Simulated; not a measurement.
# K3Te: one candidate structure, part 2 of 2

Aim: relax K3Te from this start, Cu3Au (L1_2) type (Pm-3m, No. 221), and see where it ends.

DFT PBE, scalar-relativistic, plane waves, PAW.

## Step 4: Variant: occupations.method tetrahedron, width left out

input.yaml

```yaml
crystal:
  lattice:
    - [5.5384831858, 0.0, 0.0]
    - [0.0, 5.5384831858, 0.0]
    - [0.0, 0.0, 5.5384831858]
  atoms:
    - { symbol: K, position: [0.0, 0.5, 0.5] }
    - { symbol: K, position: [0.5, 0.0, 0.5] }
    - { symbol: K, position: [0.5, 0.5, 0.0] }
    - { symbol: Te, position: [0.0, 0.0, 0.0] }
basis:
  ecutwfc: 420
kpoints:
  mp_grid: { grid: [10, 10, 10] }
hamiltonian:
  xc: pbe
scf:
  occupations: { method: tetrahedron }
output:
  forces: true
  eigenvalues: true
  stress: true
```

The run is started by

```
$ dft run input.yaml --threads 1 --pin off --max-ram 2560MiB --backend cpu --events-out ev --progress --plain --runs-dir out
```

Standard output, cut to the lines that bear on the results:

```text
Warning: output.forces, output.stress, relax.cell or npt_langevin: where a Kohn–Sham band that disperses or a degenerate level is filled in part under the method tetrahedron, the forces or the stress that this run publishes need not agree with its energy (scf.occupations.method in the [...]
Warning: RAYON_NUM_THREADS=1 ignored (pool sized by the plan → 1); use --threads N
[...]
Pseudopotentials: kind: paw
Pseudopotential: K, paw, valence charge 9, recommended cutoff 420 eV (normal), K.paw
Pseudopotential: Te, paw, valence charge 16, recommended cutoff 420 eV (normal), Te.paw
Functional definition: PBE
[...]
Crystal: 4 atoms, lattice volume = 169.892 Å³
Basis set: ecut = 420 eV, 3287 PW (Γ), exchange–correlation on 80×80×80 points (8 copies of the dense FFT grid, shifted against one another)
Bands: 26, of which v1, the nominal top of the filled ones, is band 22 counted from 1 (21 counted from 0)
Symmetry: 48 space group operations
Space group: Pm-3m (ITA 221), of the structure as read, at distance tolerance 5.5e-5 Å
k-points: 56 of 1000
[...]
SCF iter   8: F=-11595.625401 eV  HF=-11595.625401 eV  |F-HF|=5.88e-9  |Δ(HF+E_count)|=   2.83e-8  Δρ=1.63e-6  dr2=1.11e-8  ethr=2.33e-10  ⟨swp⟩=5.2  Hψ=4997  notcnv=0
[...]
SCF converged after 8 iterations
Stability not checked: this state was not tested for a lower state beside it, because cold or Methfessel-Paxton smearing, or corrected tetrahedra, fill the levels in a way that the test cannot read (fill_not_monotonic; see scf.lower_state_search)
Free energy (F): -11595.625401 eV
[...]
E sigma→0 (E₀):  -11595.625401 eV
Fermi energy:    5.092224 eV
[...]
--- Forces (eV/Å), atoms counted from 1 ---
  atom   1  K      0.00000000     0.00000000    -0.00000000
  atom   2  K      0.00000000    -0.00000000    -0.00000000
  atom   3  K      0.00000000     0.00000000    -0.00000000
  atom   4  Te    -0.00000000    -0.00000000    -0.00000000
[...]
--- Stress (GPa, compression-positive) ---
       -0.014805       0.000000       0.000000
        0.000000      -0.014805       0.000000
        0.000000       0.000000      -0.014805
  P = ⅓ Tr σ = -0.0148 GPa (-0.148 kbar)
--- Band table (eV; the first three rows and the last of 56) ---
[... band rows left out ...]
[...]
```

Run time: 14 s. Hardware: 1 thread of Arm Neoverse V1, shared host; peak memory 0.48 GiB.

```
    run     ending        energy change  pressure (GPa)  gap (eV)  force (eV/Å)  cycles  time
 step 3  converged                    0             0.0      0.00          0.00       -  77 s
variant  converged  +0.2 meV/atom (σ→0)             0.0      0.00          0.00       8  14 s
```

Changing the smearing leaves the energy as it was (+0.2 meV/atom).

## Step 5: Second relaxation, mesh chosen anew (candidate A)

input.yaml

```yaml
crystal:
  lattice:
    - [5.5384831858, 0.0, 0.0]
    - [0.0, 5.5384831858, 0.0]
    - [0.0, 0.0, 5.5384831858]
  atoms:
    - { symbol: K, position: [0.0, 0.5, 0.5] }
    - { symbol: K, position: [0.5, 0.0, 0.5] }
    - { symbol: K, position: [0.5, 0.5, 0.0] }
    - { symbol: Te, position: [0.0, 0.0, 0.0] }
basis:
  ecutwfc: 420
kpoints:
  mp_grid: { grid: [8, 8, 8] }
hamiltonian:
  xc: pbe
scf:
  occupations: { method: gaussian, width: 0.1 }
output:
  forces: true
  stress: true
  eigenvalues: true
  write_density: true
  write_potential: true
  elf: true
  volumetric_format: npy
relax:
  adjacent_minimum: "off"
  f_tol: 0.01
  max_steps: 80
  cell: { stress_tol: 0.05 }
```

The run is started by

```
$ dft run input.yaml --threads 1 --pin off --max-ram 2560MiB --backend cpu --events-out ev --progress --plain --runs-dir out
```

Standard output:

```text
Warning: RAYON_NUM_THREADS=1 ignored (pool sized by the plan → 1); use --threads N
[... 9 set-up lines as earlier in the session ...]
Crystal: 4 atoms, lattice volume = 169.892 Å³
Basis set: ecut = 420 eV, 3287 PW (Γ), exchange–correlation on 80×80×80 points (8 copies of the dense FFT grid, shifted against one another)
Bands: 26, of which v1, the nominal top of the filled ones, is band 22 counted from 1 (21 counted from 0)
[... 2 set-up lines as earlier in the session ...]
k-points: 35 of 512
[... 8 set-up lines as earlier in the session ...]
SCF iter   1: F=—  HF=-11595.638876 eV  |F-HF|=—  |Δ(HF+E_count)|=         —  Δρ=8.79e-4  dr2=5.55e-3  ethr=1.77e-3  ⟨swp⟩=7.3  Hψ=4379  notcnv=0
preconditioner: auto → Kerker (q_TF=auto, 2.170 Å⁻¹)  [metal: Δε(μ)=0.018 eV  Ē_g=4.115 eV  σ=0.100 eV  W_gap=0.10  n_scr=26 (ndim 8)  ℏωp=7.5 eV  f_vac=0.000  D(μ)=3.78/eV (n_scr^D=26)]
SCF iter   2: F=—  HF=-11595.636894 eV  |F-HF|=—  |Δ(HF+E_count)|=   1.98e-3  Δρ=6.73e-4  dr2=3.00e-3  ethr=1.29e-5  ⟨swp⟩=2.1  Hψ=1861  notcnv=0
SCF iter   3: F=—  HF=-11595.636952 eV  |F-HF|=—  |Δ(HF+E_count)|=   5.82e-5  Δρ=4.15e-4  dr2=1.07e-3  ethr=6.97e-6  ⟨swp⟩=2.7  Hψ=1658  notcnv=0
SCF iter   4: F=—  HF=-11595.636783 eV  |F-HF|=—  |Δ(HF+E_count)|=   1.70e-4  Δρ=2.82e-4  dr2=2.25e-4  ethr=2.49e-6  ⟨swp⟩=2.0  Hψ=1037  notcnv=0
SCF iter   5: F=—  HF=-11595.636723 eV  |F-HF|=—  |Δ(HF+E_count)|=   5.96e-5  Δρ=1.10e-4  dr2=2.00e-5  ethr=5.24e-7  ⟨swp⟩=2.0  Hψ=1672  notcnv=0
SCF iter   6: F=—  HF=-11595.636741 eV  |F-HF|=—  |Δ(HF+E_count)|=   1.80e-5  Δρ=2.95e-5  dr2=2.14e-6  ethr=4.64e-8  ⟨swp⟩=2.0  Hψ=1665  notcnv=0
SCF iter   7: F=—  HF=-11595.636741 eV  |F-HF|=—  |Δ(HF+E_count)|=   1.48e-7  Δρ=7.39e-6  dr2=1.17e-7  ethr=4.98e-9  ⟨swp⟩=2.0  Hψ=1667  notcnv=0
SCF iter   8: F=-11595.636741 eV  HF=-11595.636741 eV  |F-HF|=2.72e-9  |Δ(HF+E_count)|=   4.63e-8  Δρ=1.44e-6  dr2=8.19e-9  ethr=2.33e-10  ⟨swp⟩=11.2  Hψ=6562  notcnv=0
SCF 1 converged in 8 iterations: F = -11595.636741 eV  dr2 = 8.19e-9
relax step   1: F+E_penalty+E_count = -11595.63674108 eV  Δ(F+E_penalty+E_count) = +0.000e0 eV  max|allowed force component| = 1.425e-28 eV/Å  Δτ_max = 0.0000 Å  P = +0.004 GPa  Ω = 169.892 Å³  (8 SCF iters, dr2 threshold 1.00e-7 eV, accepted)
[... 2 set-up lines as earlier in the session ...]
iter 1 solved again at ethr=2.43e-7 eV; its pass at ethr=3.10e-3 eV (dr2=1.04e-4 eV) is discarded
SCF iter   1: F=—  HF=-11595.636715 eV  |F-HF|=—  |Δ(HF+E_count)|=         —  Δρ=2.15e-6  dr2=8.96e-9  ethr=2.43e-7  ⟨swp⟩=3.7  Hψ=6983  notcnv=0
eigensolver tolerance schedule: the retry pair's looser diagonalisation over-reported the residual by 11653.97 of it (diagonalisation noise at 10.46 of the residual, at the tolerance the schedule requests for it); recorded, not acted on — ethr = c·dr2/N_el stays at c = 1.0e-1
preconditioner: auto → Kerker (q_TF=auto, 2.170 Å⁻¹)  [metal: Δε(μ)=0.017 eV  Ē_g=4.091 eV  σ=0.100 eV  W_gap=0.09  n_scr=26 (ndim 8)  ℏωp=7.5 eV  f_vac=0.000  D(μ)=3.82/eV (n_scr^D=26)]
SCF iter   2: F=—  HF=-11595.636741 eV  |F-HF|=—  |Δ(HF+E_count)|=   2.59e-5  Δρ=8.93e-7  dr2=3.39e-9  ethr=2.08e-11  ⟨swp⟩=3.3  Hψ=2443  notcnv=0
SCF iter   3: F=—  HF=-11595.636741 eV  |F-HF|=—  |Δ(HF+E_count)|=  5.29e-10  Δρ=5.80e-7  dr2=1.64e-9  ethr=7.89e-12  ⟨swp⟩=1.0  Hψ=911  notcnv=0
SCF iter   4: F=—  HF=-11595.636741 eV  |F-HF|=—  |Δ(HF+E_count)|=  7.57e-10  Δρ=1.86e-7  dr2=6.60e-11  ethr=3.81e-12  ⟨swp⟩=2.0  Hψ=1075  notcnv=0
SCF iter   5: F=-11595.636741 eV  HF=-11595.636741 eV  |F-HF|=1.82e-12  |Δ(HF+E_count)|=  4.00e-11  Δρ=7.84e-8  dr2=1.04e-11  ethr=1.00e-12  ⟨swp⟩=6.9  Hψ=4140  notcnv=0
SCF 2 converged in 5 iterations: F = -11595.636741 eV  dr2 = 1.04e-11
relax step   2: F+E_penalty+E_count = -11595.63674108 eV  Δ(F+E_penalty+E_count) = -4.451e-9 eV  max|allowed force component| = 1.399e-28 eV/Å  Δτ_max = 0.0000 Å  P = +0.004 GPa  Ω = 169.892 Å³  stress off target by 4.31e-3 GPa  SCF on the basis re-selected at this cell (its energy is not comparable with the rows above)  (5 SCF iters)
basis re-selected at this cell: Δ(F+E_penalty+E_count) = -4.451e-9 eV, ΔP = +0.000 GPa vs the last step (what re-selecting the basis moved, of the pressure what is left beyond the Pulay correction that the steps carried, after the strain that the cell walked since its last selection, with what the two solves' SCF thresholds leave and, on support functions, any second-order correction that the steps lacked; it is no measure of the basis error at this ecutwfc). This SCF's stress stands 4.31e-3 GPa from its target on what of the cell is left free (relax.cell.stress_tol is 5.00e-2 GPa) and its largest allowed force component is 1.40e-28 eV/Å (relax.f_tol is 1.00e-2 eV/Å): within both
SCF converged after 5 iterations
Free energy (F): -11595.636741 eV
Harris-Foulkes:  -11595.636741 eV  (|F-HF|=1.82e-12)
Internal energy: -11595.617656 eV  (E = F + TS)
E sigma→0 (E₀):  -11595.627199 eV
Entropy (-TS):   -0.019085 eV (-4.771 meV/atom)
Fermi energy:    5.079849 eV
--- Per-component energies (eV) ---
  E_band       = -653.234943
  E_kinetic    = 940.748672
  E_local      = -3472.691905  (includes V_loc(G=0)·N_el)
  E_nonlocal   = -271.272372
  E_hartree    = 1607.558284
  E_xc         = -528.668069
  E_vxc        = -597.355080  (∫ρ·V_xc dr)
  E_paw        = -7008.493605  (= ΣΔE_a)
  E_vpaw       = -467.780497  (= ΣTr[D̂ρ^β])
  E_aug_tail   = -0.000170  (compensation charges beyond the density's cutoff)
  E_ewald      = -2862.798491
  E_smearing   = -0.019085  (= −TS)
  E_closure    = -0.000000  (closes the sum)
  Σ components = -11595.636741   (vs F -11595.636741, Δ=0.00e0)
--- Forces (eV/Å), atoms counted from 1 ---
  atom   1  K     -0.00000000     0.00000000    -0.00000000
  atom   2  K     -0.00000000     0.00000000     0.00000000
  atom   3  K      0.00000000    -0.00000000     0.00000000
  atom   4  Te     0.00000000    -0.00000000    -0.00000000
  max |Σ_I F_I| component: 1.62e-28 eV/Å
--- Stress (GPa, compression-positive) ---
        0.004312       0.000000       0.000000
        0.000000       0.004312       0.000000
        0.000000       0.000000       0.004312
  P = ⅓ Tr σ = 0.0043 GPa (0.043 kbar)
--- Band table (eV; the first three rows and the last of 35) ---
  k-point 0: bands = ["-31.2968", "-31.2968", "-31.2968", "-31.2961", "-31.2961", "-27.0036", "-26.9616", "-26.9616", "-10.6280", "-10.6280", "-10.6280", "-10.4259", "-10.4259", "-10.4259", "-10.3724", "-10.3724", "-10.3724", "-5.4780", "3.1674", "3.1674", "3.1674", "3.6352", "6.5147", "6.5147", "7.0120", "7.7075"]
  k-point 1: bands = ["-31.2968", "-31.2968", "-31.2968", "-31.2961", "-31.2961", "-27.0022", "-26.9630", "-26.9616", "-10.6228", "-10.6228", "-10.6204", "-10.4278", "-10.4278", "-10.4268", "-10.3838", "-10.3758", "-10.3758", "-5.4664", "2.8562", "3.1560", "3.1560", "3.9183", "6.6032", "6.6825", "7.0780", "7.7323"]
  k-point 2: bands = ["-31.2968", "-31.2968", "-31.2968", "-31.2961", "-31.2961", "-26.9982", "-26.9669", "-26.9616", "-10.6088", "-10.6088", "-10.5982", "-10.4345", "-10.4345", "-10.4288", "-10.4152", "-10.3832", "-10.3832", "-5.4382", "2.4346", "3.1288", "3.1288", "4.3483", "6.6494", "6.8476", "7.6012", "7.7940"]
  k-point 34: bands = ["-31.2968", "-31.2968", "-31.2968", "-31.2960", "-31.2960", "-26.9753", "-26.9753", "-26.9753", "-10.7593", "-10.5673", "-10.5673", "-10.5673", "-10.4173", "-10.4173", "-10.3438", "-10.3438", "-10.3438", "-5.3780", "2.7191", "2.7191", "2.7191", "5.8891", "5.8891", "5.8891", "6.2043", "8.5677"]
--- Relaxed structure (1 steps of the walk, 1 accepted, 1 SCFs on fresh bases) ---
  F+E_penalty+E_count = -11595.63674108 eV   max|allowed force component| = 1.399e-28 eV/Å   (the final SCF, on the basis selected at the relaxed cell)
  cell:  # Å, volume = 169.8918 Å³
    - [5.5384831858, 0.0, 0.0]
    - [0.0, 5.5384831858, 0.0]
    - [0.0, 0.0, 5.5384831858]
  atoms:
    - { symbol: K, position: [0.0, 0.5000000000000001, 0.5000000000000001] }
    - { symbol: K, position: [0.5000000000000001, 0.0, 0.5000000000000001] }
    - { symbol: K, position: [0.5000000000000001, 0.5000000000000001, 0.0] }
    - { symbol: Te, position: [0.0, 0.0, 0.0] }
```

Wall time 21 s (1 thread of Arm Neoverse V1, shared host); peak memory 0.45 GiB.

Relaxation path:

```csv
step,energy from step 1 (eV/cell),largest force component (eV/Å),pressure (GPa),volume (Å³)
1,0.0000,0.0000,0.00,169.89
2,0.0000,0.0000,0.00,169.89
```

Step 1 is the start. Step 2 repeats the geometry before it on a plane-wave basis chosen anew for that cell, so its energy need not be comparable with the rows above.

|  | before | after | change |
| --- | --- | --- | --- |
| a (Å) | 5.538 | 5.538 | 0.0 % |
| b (Å) | 5.538 | 5.538 | 0.0 % |
| c (Å) | 5.538 | 5.538 | 0.0 % |
| volume (Å³/atom) | 42.47 | 42.47 | 0.0 % |
| shortest distance (Å) | 3.916 | 3.916 | 0.0 % |
| space group (0.01 Å) | Pm-3m | Pm-3m | same |

Forces and stress were held to the start's 48 operations: a distortion of lower symmetry was not tested.

Density in a lattice plane of the grid's cell (edges 5.54 and 5.54 Å, at 0.000 of the third edge), which holds K and Te.

Values in e/Å³, 12 rows by 12 columns:
```
 7.70  3.15  0.56  0.18  0.06  0.03  0.02  0.03  0.06  0.18  0.56  3.15
 0.82  0.56  0.28  0.11  0.05  0.02  0.02  0.02  0.05  0.11  0.28  0.56
 0.22  0.18  0.11  0.06  0.04  0.05  0.06  0.05  0.04  0.06  0.11  0.18
 0.07  0.06  0.05  0.04  0.10  0.40  0.70  0.40  0.10  0.04  0.05  0.06
 0.03  0.03  0.02  0.05  0.40  2.08  3.39  2.08  0.40  0.05  0.02  0.03
 0.02  0.02  0.02  0.06  0.70  3.39  4.11  3.39  0.70  0.06  0.02  0.02
 0.03  0.03  0.02  0.05  0.40  2.08  3.39  2.08  0.40  0.05  0.02  0.03
 0.07  0.06  0.05  0.04  0.10  0.40  0.70  0.40  0.10  0.04  0.05  0.06
 0.22  0.18  0.11  0.06  0.04  0.05  0.06  0.05  0.04  0.06  0.11  0.18
 0.82  0.56  0.28  0.11  0.05  0.02  0.02  0.02  0.05  0.11  0.28  0.56
 7.70  3.15  0.56  0.18  0.06  0.03  0.02  0.03  0.06  0.18  0.56  3.15
17.56  7.70  0.82  0.22  0.07  0.03  0.02  0.03  0.07  0.22  0.82  7.70
```
Columns run along the first of these edges and rows up along the second, over one cell in 12 and 12 even steps from the bottom left corner. Atoms in the plane (fractional): K at (0.50, 0.50), Te at (0.00, 0.00).

ELF in the same plane.

Ten even steps from '0' (0.01) to '9' (0.87):
```
001467886420002468876410
124568876310001367886542
556678864200000246887665
677888641000000014688877
888876310000000001367888
777753100135653100135777
655420002689998620002455
322100026999999962000122
110000048998889984000001
000000058997579985000000
110000048998889984000001
322100026999999962000122
655420002689998620002455
777753100135653100135777
888876310000000001367888
677888641000000014688877
556678864200000246887665
124568876310001367886542
001467886420002468876410
300357886420002468875300
```
Columns run along the first of these edges and rows up along the second, over one cell in 24 and 20 even steps from the bottom left corner. Atoms in the plane (fractional): K at (0.50, 0.50), Te at (0.00, 0.00).

Both are smooth fields of the valence electrons: close to the nuclei they are not physical.

The highest ELF values outside the cores: 0.96 between the atoms, 2.8 Å from K; 0.75 beside Te, off the lines to its neighbours, 1.5 Å from Te.

## Step 6: What came out

What follows sums up all 2 parts.

Formation energies count from the elements, computed with the same settings in runs not shown here.

Rows marked E are candidates relaxed earlier by the same steps.

| candidate | start | space group at the end | atoms | volume (Å³/atom) | energy above the lowest (meV/atom) | gap on the mesh (eV) | formation energy (eV/atom) |
| --- | --- | --- | --- | --- | --- | --- | --- |
| E1 | Li3N type (P6/mmm, No. 191) | P6/mmm | 4 | 58.81 | 0.0 | 0.00 | -0.639 |
| E2 | anti-ReO3 type (Pm-3m, No. 221) | Pm-3m | 4 | 79.11 | 17.5 | 0.00 | -0.622 |
| A | Cu3Au (L1_2) type (Pm-3m, No. 221) | Pm-3m | 4 | 42.47 | 60.0 | 0.00 | -0.579 |

In words: E1 (P6/mmm) is lowest, 17 meV/atom under E2. Other structures, not tried here, may lie lower. With -0.64 eV/atom the lowest lies under the elements, which doesn't yet make it stable against other compounds of them. The runs treat Te without spin-orbit coupling.
